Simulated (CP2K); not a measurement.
**TiO2 (titanium dioxide): r2SCAN/aug-cc-pVDZ**

Aim: the vertical ionisation energy of TiO2 (titanium dioxide) at r2SCAN/aug-cc-pVDZ, from 2 runs. 

The results are computed with CP2K 2026.2.

### 1 Starting point

TiO2 has 3 atoms, charge 0, and is taken as a singlet. As SMILES, `[O]=[Ti]=[O]`. The coordinates come from a PBE0-D4/def2-TZVP relaxation.

Bond lengths: O1–Ti2 1.628 Å, Ti2–O3 1.628 Å. Angles: O1–Ti2–O3 111.8°.

### 2 The energy at r2SCAN/aug-cc-pVDZ

job.inp reads:

```
&FORCE_EVAL
   METHOD Quickstep
   &DFT
      BASIS_SET_FILE_NAME ./aug_cc_pvdz.basis
      POTENTIAL_FILE_NAME POTENTIAL
      &QS
         METHOD GAPW
         EPS_DEFAULT 1.0E-10
      &END
      &MGRID
         CUTOFF 280
         REL_CUTOFF 50
         NGRIDS 4
      &END
      &POISSON
         PERIODIC NONE
         POISSON_SOLVER MULTIPOLE
      &END
      &SCF
         SCF_GUESS ATOMIC
         EPS_SCF 1.0E-05
         MAX_SCF 40
         &OT
            MINIMIZER DIIS
            PRECONDITIONER FULL_ALL
         &END
         &OUTER_SCF
            EPS_SCF 1.0E-05
            MAX_SCF 5
         &END
      &END
      &XC
         &XC_FUNCTIONAL
            &MGGA_X_R2SCAN
            &END
            &MGGA_C_R2SCAN
            &END
         &END
      &END
      &PRINT
         &MOMENTS
            PERIODIC F
            REFERENCE COM
            MAX_MOMENT 1
         &END
         &MO_CUBES
            NLUMO 2
            NHOMO -1
            WRITE_CUBE F
         &END
         &LOWDIN ON
         &END
         &HIRSHFELD OFF
         &END
      &END
   &END
   &SUBSYS
      &CELL
         ABC 10.6 10 9.8
         PERIODIC NONE
      &END
      &COORD
         O      0.921000     0.928800     0.444600
         Ti     0.135000    -0.492000     0.331600
         O     -1.056100    -0.436800    -0.776200
      &END
      &TOPOLOGY
         &CENTER_COORDINATES
         &END
      &END
      &KIND O
         BASIS_SET aug-cc-pVDZ
         POTENTIAL ALL
         LEBEDEV_GRID 194
         RADIAL_GRID 100
      &END
      &KIND Ti
         BASIS_SET aug-cc-pVDZ
         POTENTIAL ALL
         LEBEDEV_GRID 194
         RADIAL_GRID 100
      &END
   &END
&END

&GLOBAL
   PROJECT job
   RUN_TYPE ENERGY
   PRINT_LEVEL MEDIUM
&END
```

On the command line:

```console
OMP_NUM_THREADS=1 cp2k.psmp -i job.inp > job.out 2>&1
```

Log:

```text
CP2K| version string:                                       CP2K version 2026.2
[...]
 GLOBAL| Method name                                                        CP2K
[...]
 GLOBAL| Run type                                                         ENERGY
[...]
 DFT| Spin restricted Kohn-Sham (RKS) calculation                            RKS
 DFT| Multiplicity                                                             1
[...]
 DFT| Charge                                                                   0
[...]
 FUNCTIONAL| MGGA_X_R2SCAN:
[...]
 FUNCTIONAL| MGGA_C_R2SCAN:
[...]
 QS| Method:                                                                GAPW
[...]
 QS| Density cutoff [a.u.]:                                                140.0
[...]
 QS| Relative density cutoff [a.u.]:                                        25.0
[...]
                             - Atoms:                                          3
[...]
                             - Spherical basis functions:                    105
[...]
 Number of electrons:                                                         38
[...]
     1 OT DIIS     0.15E+00    2.2     0.56548717      -923.2301969735 -9.23E+02
[...]
    10 OT DIIS     0.15E+00    2.4     0.00000107      -999.9110073610 -7.75E-08
  *** SCF run converged in    10 steps ***
[...]
  Overlap energy of the core charge distribution:               0.00000000136273
  Self energy of the core charge distribution:               -505.11992260983453
  Core Hamiltonian energy:                                   -521.78535011844076
  Hartree energy:                                              91.97090453804040
  Exchange-correlation energy:                                -16.29754765175688
[...]
                     Mulliken Population Analysis
 #  Atom  Element  Kind  Atomic population                           Net charge
       1     O        1          8.613583                             -0.613583
       2     Ti       2         20.775807                              1.224193
       3     O        1          8.610610                             -0.610610
 # Total charge                             38.000000                 -0.000000
[...]
  Dipole moment [Debye]
    X=  0.1467179E+01 Y= -0.5359845E+01 Z=  0.3616314E+01  Total=      6.6301045
[...]
 WARNING : did not converge in ot_eigensolver
 number of iterations          299  exceeded maximum
 current gradient / target gradient   5.1494338830427371E-005  /    1.0000000000000001E-005
[...]
 HOMO - LUMO gap [eV] :    3.085759
 ENERGY| Total FORCE_EVAL ( QS ) energy [hartree]           -999.911007361017028
[...]
```

Wall time 2.1 min (1 thread of Arm Neoverse V1, shared host); peak memory 0.7 GiB.

### 3 The doublet cation

mol.inp reads:

```
&GLOBAL
    PROJECT mol
    RUN_TYPE ENERGY
    PRINT_LEVEL MEDIUM
&END GLOBAL

&FORCE_EVAL
    METHOD QS
    &DFT
        BASIS_SET_FILE_NAME ./aug_cc_pvdz.basis
        POTENTIAL_FILE_NAME POTENTIAL
        CHARGE 1
        MULTIPLICITY 2
        UKS T
        &QS
            METHOD GAPW
            EPS_DEFAULT 1.0E-10
        &END QS
        &MGRID
            CUTOFF 280
            REL_CUTOFF 50
            NGRIDS 4
        &END MGRID
        &POISSON
            PERIODIC NONE
            POISSON_SOLVER MULTIPOLE
        &END POISSON
        &SCF
            SCF_GUESS ATOMIC
            EPS_SCF 5.0E-07
            MAX_SCF 40
            &OT ON
                MINIMIZER DIIS
                PRECONDITIONER FULL_ALL
            &END OT
            &OUTER_SCF
                EPS_SCF 5.0E-07
                MAX_SCF 6
            &END OUTER_SCF
        &END SCF
        &XC
            &XC_FUNCTIONAL
                &MGGA_X_R2SCAN
                &END MGGA_X_R2SCAN
                &MGGA_C_R2SCAN
                &END MGGA_C_R2SCAN
            &END XC_FUNCTIONAL
        &END XC
        &PRINT
            &MOMENTS
                PERIODIC F
                REFERENCE COM
                MAX_MOMENT 1
            &END MOMENTS
            &MO_CUBES
                NLUMO 3
                NHOMO -1
                WRITE_CUBE F
            &END MO_CUBES
            &LOWDIN ON
            &END LOWDIN
            &HIRSHFELD OFF
            &END HIRSHFELD
        &END PRINT
    &END DFT
    &SUBSYS
        &CELL
            ABC [angstrom] 10.6 10 9.8
            PERIODIC NONE
        &END CELL
        &COORD
            SCALED T
            O    0.59325943   0.57104000   0.56228571
            Ti   0.51910849   0.42896000   0.55075510
            O    0.40674057   0.43448000   0.43771429
        &END COORD
        &KIND O
            BASIS_SET aug-cc-pVDZ
            POTENTIAL ALL
            LEBEDEV_GRID 194
            RADIAL_GRID 100
        &END KIND
        &KIND Ti
            BASIS_SET aug-cc-pVDZ
            POTENTIAL ALL
            LEBEDEV_GRID 194
            RADIAL_GRID 100
        &END KIND
    &END SUBSYS
&END FORCE_EVAL
```

On the command line:

```console
OMP_NUM_THREADS=1 cp2k.psmp mol.inp > mol.out
```

Log (excerpt; [...] marks lines left out):

```text
CP2K| version string:                                       CP2K version 2026.2
[...]
 GLOBAL| Method name                                                        CP2K
[...]
 GLOBAL| Run type                                                         ENERGY
[...]
 DFT| Spin unrestricted (spin-polarized) Kohn-Sham calculation               UKS
 DFT| Multiplicity                                                             2
[...]
 DFT| Charge                                                                   1
[...]
 FUNCTIONAL| MGGA_X_R2SCAN:
[...]
 FUNCTIONAL| MGGA_C_R2SCAN:
[...]
 QS| Method:                                                                GAPW
[...]
 QS| Density cutoff [a.u.]:                                                140.0
[...]
 QS| Relative density cutoff [a.u.]:                                        25.0
[...]
                             - Atoms:                                          3
[...]
                             - Spherical basis functions:                    105
[...]
 Number of electrons:                                                         19
[...]
     1 OT DIIS     0.15E+00    4.5     0.30708330      -910.6526114005 -9.11E+02
[...]
    24 OT DIIS     0.15E+00    4.7     0.00000044      -999.5567592406  1.42E-09
  *** SCF run converged in    24 steps ***
[...]
  Overlap energy of the core charge distribution:               0.00000000136273
  Self energy of the core charge distribution:               -505.11992260983453
  Core Hamiltonian energy:                                   -522.23302991857315
  Hartree energy:                                              92.45938892842395
  Exchange-correlation energy:                                -15.96829522570512
[...]
                     Mulliken Population Analysis
 #  Atom  Element  Kind  Atomic population (alpha,beta) Net charge  Spin moment
       1     O        1         4.468145     3.800971    -0.269116     0.667173
       2     Ti       2        10.065291    10.397999     1.536710    -0.332708
       3     O        1         4.466564     3.801030    -0.267594     0.665535
 # Total charge and spin       19.000000    18.000000     1.000000     1.000000
[...]
  Dipole moment [Debye]
    X=  0.1114249E+01 Y= -0.4061165E+01 Z=  0.2741369E+01  Total=      5.0249101
[...]
 HOMO - LUMO gap [eV] :    2.030779
 ENERGY| Total FORCE_EVAL ( QS ) energy [hartree]           -999.556759240583347
[...]
```

It took 5.1 min on 1 thread of Arm Neoverse V1, shared host; peak memory 0.87 GiB.

### 4 Summary of results

Level: r2SCAN/aug-cc-pVDZ.

| quantity | value |
| --- | --- |
| singlet TiO2: total energy | -999.91101 Eh |
| singlet TiO2: dipole moment | 6.63 D |
| singlet TiO2: HOMO energy | -6.02 eV |
| singlet TiO2: LUMO energy | -2.94 eV |
| singlet TiO2: HOMO–LUMO gap | 3.09 eV |
| doublet cation: total energy | -999.55676 Eh |
| doublet cation: HOMO energy (highest over α and β) | -15.21 eV |
| doublet cation: LUMO energy (lowest over α and β) | -13.18 eV |
| doublet cation: ⟨S²⟩ | 0.794 |
| vertical ionisation energy (to the doublet cation) | 9.640 eV |

**Reading.** Removing an electron at fixed nuclei costs 9.64 eV (930 kJ/mol). The negative HOMO energy of the first species, 6.02 eV, lies 3.62 eV below that difference.
